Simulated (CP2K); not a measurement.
# CH5BO2 (SMILES COBO) at BLYP-D3(BJ)/DZVP-MOLOPT-SR-GTH (core potential)

Aim: the vertical ionisation energy of CH5BO2 at BLYP-D3(BJ)/DZVP-MOLOPT-SR-GTH (core potential), from 2 runs. 

The calculation is run with CP2K 2026.2.

1 further run of the same task is left out (set aside as unsound or not needed).

### 1 Starting point

CH5BO2: 9 atoms, total charge 0, spin state singlet. SMILES: `COBO`. The shape is that of a PBE0-D4/def2-TZVP optimisation. This is one conformer, not always the lowest.

Bond lengths: C1–O2 1.410 Å, O2–B3 1.356 Å, B3–O4 1.356 Å, C1–H5 1.094 Å, C1–H6 1.092 Å, C1–H7 1.092 Å, B3–H8 1.199 Å, O4–H9 0.962 Å. Some angles: C1–O2–B3 121.7°, O2–B3–O4 119.6°, O2–C1–H5 111.5°, O2–C1–H6 109.2°, O2–C1–H7 109.3°, O2–B3–H8 121.8°, O4–B3–H8 118.6°, B3–O4–H9 112.1°, H5–C1–H6 109.1°, H5–C1–H7 109.0°.

### 2 The energy at BLYP-D3(BJ)/DZVP-MOLOPT-SR-GTH (core potential)

File molecule.inp:

```
&GLOBAL
  PROJECT molecule
  RUN_TYPE ENERGY
  PRINT_LEVEL MEDIUM
&END GLOBAL
&FORCE_EVAL
  METHOD QS
  &DFT
    BASIS_SET_FILE_NAME BASIS_MOLOPT
    POTENTIAL_FILE_NAME GTH_POTENTIALS
    &QS
      METHOD GPW
      EPS_DEFAULT 1.0E-10
    &END QS
    &MGRID
      CUTOFF 400
      REL_CUTOFF 50
      NGRIDS 4
    &END MGRID
    &POISSON
      PERIODIC NONE
      POISSON_SOLVER MULTIPOLE
    &END POISSON
    &SCF
      SCF_GUESS ATOMIC
      EPS_SCF 1.0E-06
      MAX_SCF 30
      &OT
        MINIMIZER DIIS
        PRECONDITIONER FULL_SINGLE_INVERSE
      &END OT
      &OUTER_SCF
        EPS_SCF 1.0E-06
        MAX_SCF 8
      &END OUTER_SCF
    &END SCF
    &XC
      &XC_FUNCTIONAL BLYP
      &END XC_FUNCTIONAL
      &VDW_POTENTIAL
        POTENTIAL_TYPE PAIR_POTENTIAL
        &PAIR_POTENTIAL
          TYPE DFTD3(BJ)
          PARAMETER_FILE_NAME dftd3.dat
          REFERENCE_FUNCTIONAL BLYP
          R_CUTOFF 15
        &END PAIR_POTENTIAL
      &END VDW_POTENTIAL
    &END XC
    &PRINT
      &MOMENTS
        PERIODIC F
        REFERENCE COM
        MAX_MOMENT 1
      &END MOMENTS
      &MO_CUBES
        NLUMO 5
        NHOMO -1
        WRITE_CUBE F
      &END MO_CUBES
      &HIRSHFELD OFF
      &END HIRSHFELD
    &END PRINT
  &END DFT
  &SUBSYS
    &CELL
      ABC 8.9 10.2 11.1
      PERIODIC NONE
    &END CELL
    &COORD
      C      0.281800     0.801900    -1.057400
      O     -0.113500     0.454800     0.251000
      B     -0.134900    -0.834100     0.671600
      O     -0.524600    -1.118500     1.938500
      H      0.568100    -0.079800    -1.637600
      H      1.131400     1.486400    -1.006200
      H     -0.544800     1.307500    -1.561700
      H      0.183900    -1.738400    -0.047600
      H     -0.758900    -0.326300     2.432200
    &END COORD
    &TOPOLOGY
      &CENTER_COORDINATES
      &END CENTER_COORDINATES
    &END TOPOLOGY
    &KIND C
      BASIS_SET DZVP-MOLOPT-SR-GTH-q4
      POTENTIAL GTH-BLYP-q4
    &END KIND
    &KIND O
      BASIS_SET DZVP-MOLOPT-SR-GTH-q6
      POTENTIAL GTH-BLYP-q6
    &END KIND
    &KIND B
      BASIS_SET DZVP-MOLOPT-SR-GTH-q3
      POTENTIAL GTH-BLYP-q3
    &END KIND
    &KIND H
      BASIS_SET DZVP-MOLOPT-SR-GTH-q1
      POTENTIAL GTH-BLYP-q1
    &END KIND
  &END SUBSYS
&END FORCE_EVAL
```

Run with:

```
$ OMP_NUM_THREADS=1 cp2k.psmp molecule.inp > molecule.out
```

Output:

```text
CP2K| version string:                                       CP2K version 2026.2
[...]
 GLOBAL| Method name                                                        CP2K
[...]
 GLOBAL| Run type                                                         ENERGY
[...]
 DFT| Spin restricted Kohn-Sham (RKS) calculation                            RKS
 DFT| Multiplicity                                                             1
[...]
 DFT| Charge                                                                   0
[...]
 FUNCTIONAL| BECKE88:
 FUNCTIONAL| LYP:
[...]
 QS| Method:                                                                 GPW
[...]
 QS| Density cutoff [a.u.]:                                                200.0
[...]
 QS| Relative density cutoff [a.u.]:                                        25.0
[...]
                             - Atoms:                                          9
[...]
                             - Spherical basis functions:                     77
[...]
 Number of electrons:                                                         24
[...]
     1 OT DIIS     0.80E-01    0.8     0.17586770       -40.8058279986 -4.08E+01
[...]
    30 OT DIIS     0.80E-01    0.8     0.00000084       -43.5562565861 -2.09E-10
  *** SCF run converged in    30 steps ***
[...]
  Overlap energy of the core charge distribution:               0.00000493719682
  Self energy of the core charge distribution:               -109.82954263968116
  Core Hamiltonian energy:                                     32.86244729554958
  Hartree energy:                                              45.05161097790019
  Exchange-correlation energy:                                -11.63180570914499
  Dispersion energy:                                           -0.00897144788097
  Total energy:                                               -43.55625658606054
[...]
                     Mulliken Population Analysis
 #  Atom  Element  Kind  Atomic population                           Net charge
       1     C        1          4.110647                             -0.110647
       2     O        2          6.153726                             -0.153726
       3     B        3          2.910872                              0.089128
       4     O        2          6.229961                             -0.229961
       5     H        4          0.933652                              0.066348
       6     H        4          0.927266                              0.072734
       7     H        4          0.927407                              0.072593
       8     H        4          0.947170                              0.052830
       9     H        4          0.859299                              0.140701
 # Total charge                             24.000000                  0.000000
[...]
  Dipole moment [Debye]
    X=  0.1833911E+00 Y=  0.1417103E+01 Z= -0.9583043E+00  Total=      1.7205114
[...]
 HOMO - LUMO gap [eV] :    7.179890
 ENERGY| Total FORCE_EVAL ( QS ) energy [hartree]            -43.556256586060542
[...]
```

It took 26 s on 1 thread of Arm Neoverse V2, shared host; peak memory 0.79 GiB.

### 3 The doublet cation, same level

File job.inp:

```
&global
 project job
 run_type ENERGY
 print_level MEDIUM
&end global
&force_eval
 method QUICKSTEP
 &dft
  basis_set_file_name BASIS_MOLOPT
  potential_file_name GTH_POTENTIALS
  charge 1
  multiplicity 2
  uks T
  &qs
   method GPW
   eps_default 1.0E-10
  &end qs
  # real-space grids
  &mgrid
   cutoff 400
   rel_cutoff 50
   ngrids 4
  &end mgrid
  &poisson
   periodic NONE
   poisson_solver MULTIPOLE
  &end poisson
  &scf
   scf_guess ATOMIC
   eps_scf 1.0E-06
   max_scf 50
   &ot
    minimizer DIIS
    preconditioner FULL_SINGLE_INVERSE
   &end ot
   &outer_scf
    eps_scf 1.0E-06
    max_scf 8
   &end outer_scf
  &end scf
  # exchange and correlation
  &xc
   &xc_functional BLYP
   &end xc_functional
   &vdw_potential
    potential_type PAIR_POTENTIAL
    &pair_potential
     type DFTD3(BJ)
     parameter_file_name dftd3.dat
     reference_functional BLYP
     r_cutoff 15
    &end pair_potential
   &end vdw_potential
  &end xc
  # extra output
  &print
   &moments
    periodic F
    reference COM
    max_moment 1
   &end moments
   &mo_cubes
    nlumo 3
    nhomo -1
    write_cube F
   &end mo_cubes
   &hirshfeld OFF
   &end hirshfeld
  &end print
 &end dft
 &subsys
  &cell
   abc 8.9 10.2 11.1
   periodic NONE
  &end cell
  &coord
   UNIT bohr
   C      0.5325248     1.5153714    -1.9981964
   O     -0.2144839     0.8594474     0.4743213
   B     -0.2549241    -1.5762206     1.2691401
   O     -0.9913503    -2.1136587     3.6632341
   H      1.0735534    -0.1508001    -3.0946155
   H      2.1380361     2.8088889    -1.9014424
   H     -1.0295228     2.4708169    -2.9511853
   H      0.3475206    -3.2850999    -0.0899510
   H     -1.4341132    -0.6166176     4.5961919
  &end coord
  &topology
   &center_coordinates
   &end center_coordinates
  &end topology
  &kind C
   basis_set DZVP-MOLOPT-SR-GTH-q4
   potential GTH-BLYP-q4
  &end kind
  &kind O
   basis_set DZVP-MOLOPT-SR-GTH-q6
   potential GTH-BLYP-q6
  &end kind
  &kind B
   basis_set DZVP-MOLOPT-SR-GTH-q3
   potential GTH-BLYP-q3
  &end kind
  &kind H
   basis_set DZVP-MOLOPT-SR-GTH-q1
   potential GTH-BLYP-q1
  &end kind
 &end subsys
&end force_eval
```

Run with:

```
$ OMP_NUM_THREADS=1 cp2k.psmp -i job.inp > job.out 2>&1
```

Output (excerpt; [...] marks lines left out):

```text
CP2K| version string:                                       CP2K version 2026.2
[...]
 GLOBAL| Method name                                                        CP2K
[...]
 GLOBAL| Run type                                                         ENERGY
[...]
 DFT| Spin unrestricted (spin-polarized) Kohn-Sham calculation               UKS
 DFT| Multiplicity                                                             2
[...]
 DFT| Charge                                                                   1
[...]
 FUNCTIONAL| BECKE88:
 FUNCTIONAL| LYP:
[...]
 QS| Method:                                                                 GPW
[...]
 QS| Density cutoff [a.u.]:                                                200.0
[...]
 QS| Relative density cutoff [a.u.]:                                        25.0
[...]
                             - Atoms:                                          9
[...]
                             - Spherical basis functions:                     77
[...]
 Number of electrons:                                                         12
[...]
     1 OT DIIS     0.80E-01    1.5     0.09338698       -40.4235233827 -4.04E+01
[...]
    25 OT DIIS     0.80E-01    1.6     0.00000075       -43.1724326412 -1.84E-09
  *** SCF run converged in    25 steps ***
[...]
  Overlap energy of the core charge distribution:               0.00000493719791
  Self energy of the core charge distribution:               -109.82954263968116
  Core Hamiltonian energy:                                     32.43920852958770
  Hartree energy:                                              45.48770119285137
  Exchange-correlation energy:                                -11.26083321322541
  Dispersion energy:                                           -0.00897144788957
  Total energy:                                               -43.17243264115916
[...]
                     Mulliken Population Analysis
 #  Atom  Element  Kind  Atomic population (alpha,beta) Net charge  Spin moment
       1     C        1         2.006393     1.938625     0.054983     0.067768
       2     O        2         3.213795     2.722265     0.063940     0.491530
       3     B        3         1.330597     1.402975     0.266428    -0.072377
[...]
  Dipole moment [Debye]
    X=  0.4110092E+00 Y=  0.2162815E+01 Z= -0.1873379E+01  Total=      2.8907171
[...]
 HOMO - LUMO gap [eV] :    0.479626
 ENERGY| Total FORCE_EVAL ( QS ) energy [hartree]            -43.172432641159162
[...]
```

Run time: 2 min. Hardware: 1 thread of Arm Neoverse V2, shared host; peak memory 1 GiB.

### 4 Summary of results

At BLYP-D3(BJ)/DZVP-MOLOPT-SR-GTH (core potential):

| quantity | value |
| --- | --- |
| singlet CH5BO2: total energy | -43.55626 Eh |
| singlet CH5BO2: dipole moment | 1.72 D |
| singlet CH5BO2: HOMO energy | -6.90 eV |
| singlet CH5BO2: LUMO energy | 0.28 eV |
| singlet CH5BO2: HOMO–LUMO gap | 7.18 eV |
| singlet CH5BO2: dispersion energy | -23.55 kJ/mol |
| doublet cation: total energy | -43.17243 Eh |
| doublet cation: HOMO energy (highest over α and β) | -14.44 eV |
| doublet cation: LUMO energy (lowest over α and β) | -13.96 eV |
| doublet cation: dispersion energy | -23.55 kJ/mol |
| doublet cation: ⟨S²⟩ | 0.758 |
| vertical ionisation energy (to the doublet cation) | 10.444 eV |

**Reading.** The vertical ionisation energy comes to 10.44 eV (241 kcal/mol). The negative HOMO energy of the first species, 6.90 eV, lies 3.55 eV below that difference.
